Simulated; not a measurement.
# Mn2GaCu3: from a guess to a relaxed structure

Where does this trial cell of Mn2GaCu3 go when cell and atoms are let free?

Program: an electronic-structure code. Level of theory: DFT PBE, scalar-relativistic, plane waves, PAW. These are calculated values, not measurements.

## 1. The starting structure

The structure is hexagonal, space group P6/mmm (No. 191). Conventional cell: a = 3.819 Å, b = 3.819 Å, c = 7.335 Å, α = 90.00°, β = 90.00°, γ = 120.00°. Around Mn (site symmetry 6mm) lie 1 Cu at 1.77 Å and 1 Ga at 1.90 Å. Ga (site symmetry 6/mmm) is surrounded by 2 Mn at 1.90 Å. Cu (site symmetry -6m2) has 6 Cu at 2.20 Å as nearest neighbours. Around Cu (site symmetry 6/mmm) lie 2 Mn at 1.77 Å.

Structure file:

```cif
data_structure
_symmetry_space_group_name_H-M 'P 1'
_symmetry_Int_Tables_number 1
_cell_length_a 3.8186
_cell_length_b 3.8186
_cell_length_c 7.3349
_cell_angle_alpha 90.000
_cell_angle_beta 90.000
_cell_angle_gamma 120.000
_cell_volume 92.63
loop_
_atom_site_label
_atom_site_type_symbol
_atom_site_fract_x
_atom_site_fract_y
_atom_site_fract_z
_atom_site_occupancy
Mn1 Mn 0.00000 0.00000 0.74155 1
Mn2 Mn 0.00000 0.00000 0.25845 1
Ga1 Ga 0.00000 0.00000 0.00000 1
Cu1 Cu 0.33333 0.66667 0.50000 1
Cu2 Cu 0.66667 0.33333 0.50000 1
Cu3 Cu 0.00000 0.00000 0.50000 1
```

Recipe of the guess: random cell by space group and Wyckoff sites (P6/mmm, No. 191). The dimensions are guesses.

## 2. A first look at the guess

The input, input.yaml:

```yaml
crystal:
  lattice:
    - [3.81862561, 0.0, 0.0]
    - [-1.90931281, 3.30702679, 0.0]
    - [0.0, 0.0, 7.33485513]
  atoms:
    - { symbol: Mn, position: [0.0, 0.0, 0.74155328], spin: 4.0 }
    - { symbol: Mn, position: [0.0, 0.0, 0.25844672], spin: 4.0 }
    - { symbol: Ga, position: [0.0, 0.0, 0.0] }
    - { symbol: Cu, position: [0.33333333, 0.66666667, 0.5] }
    - { symbol: Cu, position: [0.66666667, 0.33333333, 0.5] }
    - { symbol: Cu, position: [0.0, 0.0, 0.5] }
basis:
  ecutwfc: 420
kpoints:
  mp_grid: { grid: [6, 6, 4] }
hamiltonian:
  xc: pbe
scf:
  occupations: { method: gaussian, width: 0.1 }
  lower_state_search: "off"
output:
  forces: true
  stress: true
  eigenvalues: true
  populations: true
magnetization:
  spin_polarized: true
```

Launch:

```sh
> dft run input.yaml --threads 1 --pin off --max-ram 2560MiB --backend cpu --events-out ev --progress --plain --runs-dir out
```

Output:

```text
[... 54 lines left out ...]
SCF 1 converged in 20 iterations: F = -31440.402116 eV  dr2 = 9.46e-9
SCF converged after 20 iterations
an eigenvalue changed by more than its tolerance at an iteration that met the thresholds in force, so the SCF went on 1 time: the last check found none over its tolerance
Magnetization: 6.7341 μB (53.3671 up, 46.6329 down)
Absolute magnetization: 7.3552 μB (∫|ρ↑−ρ↓|, with the PAW one-centre terms)
Spin contamination: 0.2617 ħ² per cell (⟨S²⟩ above its minimum at these occupations)
Per-site moments (μB) at R_I (Å): [(2.47703867101597, 0.7308503049277347), (2.4770386710159706, 0.7308503049277346), (0.004996980765264373, 0.7819635656347654), (0.039052806878691615, 0.9094323666727541), (0.03905280687869148, 0.9094323666727541), (0.3030279548646397, 0.7308503049277346)]
Free energy (F): -31440.402116 eV
Harris-Foulkes:  -31440.402116 eV  (|F-HF|=4.13e-9)
Internal energy: -31440.380741 eV  (E = F + TS)
E sigma→0 (E₀):  -31440.391429 eV
Entropy (-TS):   -0.021375 eV (-3.562 meV/atom)
Fermi energy:    12.650567 eV
--- Per-component energies (eV) ---
  E_band       = -1940.653137
  E_kinetic    = 1654.728771
  E_local      = -29905.221229  (includes V_loc(G=0)·N_el)
  E_nonlocal   = 2095.861751
  E_hartree    = 13639.727616
  E_xc         = -575.386373
  E_vxc        = -708.870094  (∫ρ·V_xc dr)
  E_paw        = -9575.488977  (= ΣΔE_a)
  E_vpaw       = -2356.596146  (= ΣTr[D̂ρ^β])
  E_aug_tail   = 0.000732  (compensation charges beyond the density's cutoff)
  E_ewald      = -8774.603033
  E_smearing   = -0.021375  (= −TS)
  E_closure    = 0.000000  (closes the sum)
  Σ components = -31440.402116   (vs F -31440.402116, Δ=0.00e0)
--- Forces (eV/Å), atoms counted from 1 ---
  atom   1  Mn     0.00000000     0.00000000     2.85707134
  atom   2  Mn    -0.00000000    -0.00000000    -2.85707134
  atom   3  Ga     0.00000000     0.00000000     0.00000000
  atom   4  Cu     0.00000000    -0.00000000     0.00000000
  atom   5  Cu    -0.00000000     0.00000000    -0.00000000
  atom   6  Cu     0.00000000     0.00000000     0.00000000
  max |Σ_I F_I| component: 1.33e-15 eV/Å
--- Stress (GPa, compression-positive) ---
       27.749080       0.000000       0.000000
        0.000000      27.749080      -0.000000
        0.000000      -0.000000     143.606105
  P = ⅓ Tr σ = 66.3681 GPa (663.681 kbar)
--- Band table (eV; the first three rows and the last of 42) ---
  k-point 0 ↑: bands = ["-102.8791", "-100.7426", "-100.6913", "-68.0275", "-67.9639", "-60.9345", "-59.9599", "-59.9599", "-58.2551", "-58.2551", "-58.0537", "-58.0537", "-57.9960", "-57.9543", "-36.9602", "-36.8145", "-36.8145", "-36.8095", "-36.8095", "-36.8007", "-2.6987", "-2.4120", "-2.4120", "-2.0084", "-2.0084", "2.8454", "4.6328", "5.5722", "5.5722", "6.7607", "6.7721", "6.7721", "7.6061", "7.6061", "8.0953", "8.3047", "8.3341", "8.3341", "8.5650", "8.5650", "9.6271", "9.8716", "10.0067", "10.0067", "10.2761", "10.2761", "10.5735", "10.5735", "10.7649", "10.7649", "11.5843", "11.7011", "11.7011", "14.7499", "17.0404", "17.0404", "19.6337", "19.6337", "20.0697", "20.7640", "20.7640", "21.3670", "22.0794", "22.0794", "22.5242"]
  k-point 1 ↑: bands = ["-102.8791", "-100.7426", "-100.6913", "-68.0268", "-67.9646", "-60.9345", "-59.9599", "-59.9599", "-58.2551", "-58.2551", "-58.0537", "-58.0537", "-57.9960", "-57.9543", "-36.9482", "-36.8142", "-36.8142", "-36.8127", "-36.8099", "-36.8099", "-2.6873", "-2.4115", "-2.4115", "-2.0084", "-2.0084", "2.8822", "4.7486", "5.5530", "5.5530", "6.0326", "6.7721", "6.7721", "7.6252", "7.6252", "8.0674", "8.3338", "8.3338", "8.5650", "8.5650", "8.8168", "9.8717", "10.0048", "10.0048", "10.2425", "10.4372", "10.4372", "10.5778", "10.5778", "10.7610", "10.7610", "11.4724", "11.4724", "11.5554", "13.7537", "17.4050", "17.4050", "19.6368", "19.6368", "19.7471", "19.7471", "21.2301", "21.4542", "22.5615", "22.6519", "23.1268"]
  k-point 2 ↑: bands = ["-102.8790", "-100.7426", "-100.6913", "-68.0261", "-67.9654", "-60.9345", "-59.9599", "-59.9599", "-58.2551", "-58.2551", "-58.0537", "-58.0537", "-57.9960", "-57.9543", "-36.9337", "-36.8274", "-36.8137", "-36.8137", "-36.8103", "-36.8103", "-2.6759", "-2.4110", "-2.4110", "-2.0084", "-2.0084", "2.9205", "5.1574", "5.2216", "5.5343", "5.5343", "6.7721", "6.7721", "7.6436", "7.6436", "8.0543", "8.3335", "8.3335", "8.5650", "8.5650", "9.0204", "9.8719", "10.0037", "10.0037", "10.5822", "10.5822", "10.7263", "10.7263", "10.7569", "10.7569", "11.1192", "11.1192", "11.4783", "11.7555", "12.1083", "18.0843", "18.0843", "18.7569", "18.7569", "19.6398", "19.6398", "21.5806", "22.3092", "22.3533", "23.0324", "23.2111"]
  k-point 20 ↓: bands = ["-102.4559", "-100.6416", "-100.6416", "-64.7986", "-64.6966", "-60.3225", "-59.6358", "-59.6358", "-58.2247", "-58.0969", "-58.0969", "-57.9873", "-57.8652", "-57.8652", "-34.2913", "-34.1814", "-33.3410", "-33.3410", "-33.3373", "-33.3373", "-2.5925", "-2.3720", "-2.3720", "-1.9982", "-1.9982", "5.6715", "5.7179", "5.7179", "5.8341", "5.8341", "6.2871", "7.1650", "8.0987", "8.5076", "8.5076", "9.1334", "9.3231", "9.3231", "9.3876", "9.3876", "9.9857", "9.9857", "10.1322", "10.5333", "11.1320", "11.1320", "13.1900", "13.1900", "13.2558", "13.2558", "13.6322", "13.7641", "14.4223", "14.4223", "15.2062", "15.2062", "15.3997", "16.9692", "18.0111", "18.0111", "19.2369", "19.2369", "24.9471", "24.9471", "25.0729"]
--- Löwdin populations: 6 sites ---
  site symbol       q [e]    m [muB]
     0     Mn     14.7829     3.3272
     1     Mn     14.7829     3.3272
     2     Ga     13.3388    -0.2297
     3     Cu     18.8473     0.0287
     4     Cu     18.8473     0.0287
     5     Cu     18.6222     0.2988
  spilling = 0.007786 (of n_electrons = 100.000000)
```

Wall time 30 s (1 thread of Intel Xeon Platinum 8375C at 2.90GHz (Ice Lake), shared host); peak memory 0.57 GiB.

Site by site:

| atom | moment in the atom's sphere (μB) | Löwdin electrons |
| --- | --- | --- |
| Mn1 | 2.48 | 14.78 |
| Mn2 | 2.48 | 14.78 |
| Ga3 | 0.00 | 13.34 |
| Cu4 | 0.04 | 18.85 |
| Cu5 | 0.04 | 18.85 |
| Cu6 | 0.30 | 18.62 |

The Löwdin counts miss 0.78 of the 100 electrons, which the atomic orbitals do not span, so they are no charges.

The probe gives pressure 66.4 GPa, largest force 2.86 eV/Å, gap on this mesh none (metal). A guess like this is first relaxed loosely on the coarse mesh.

[end of part 1 of 4]
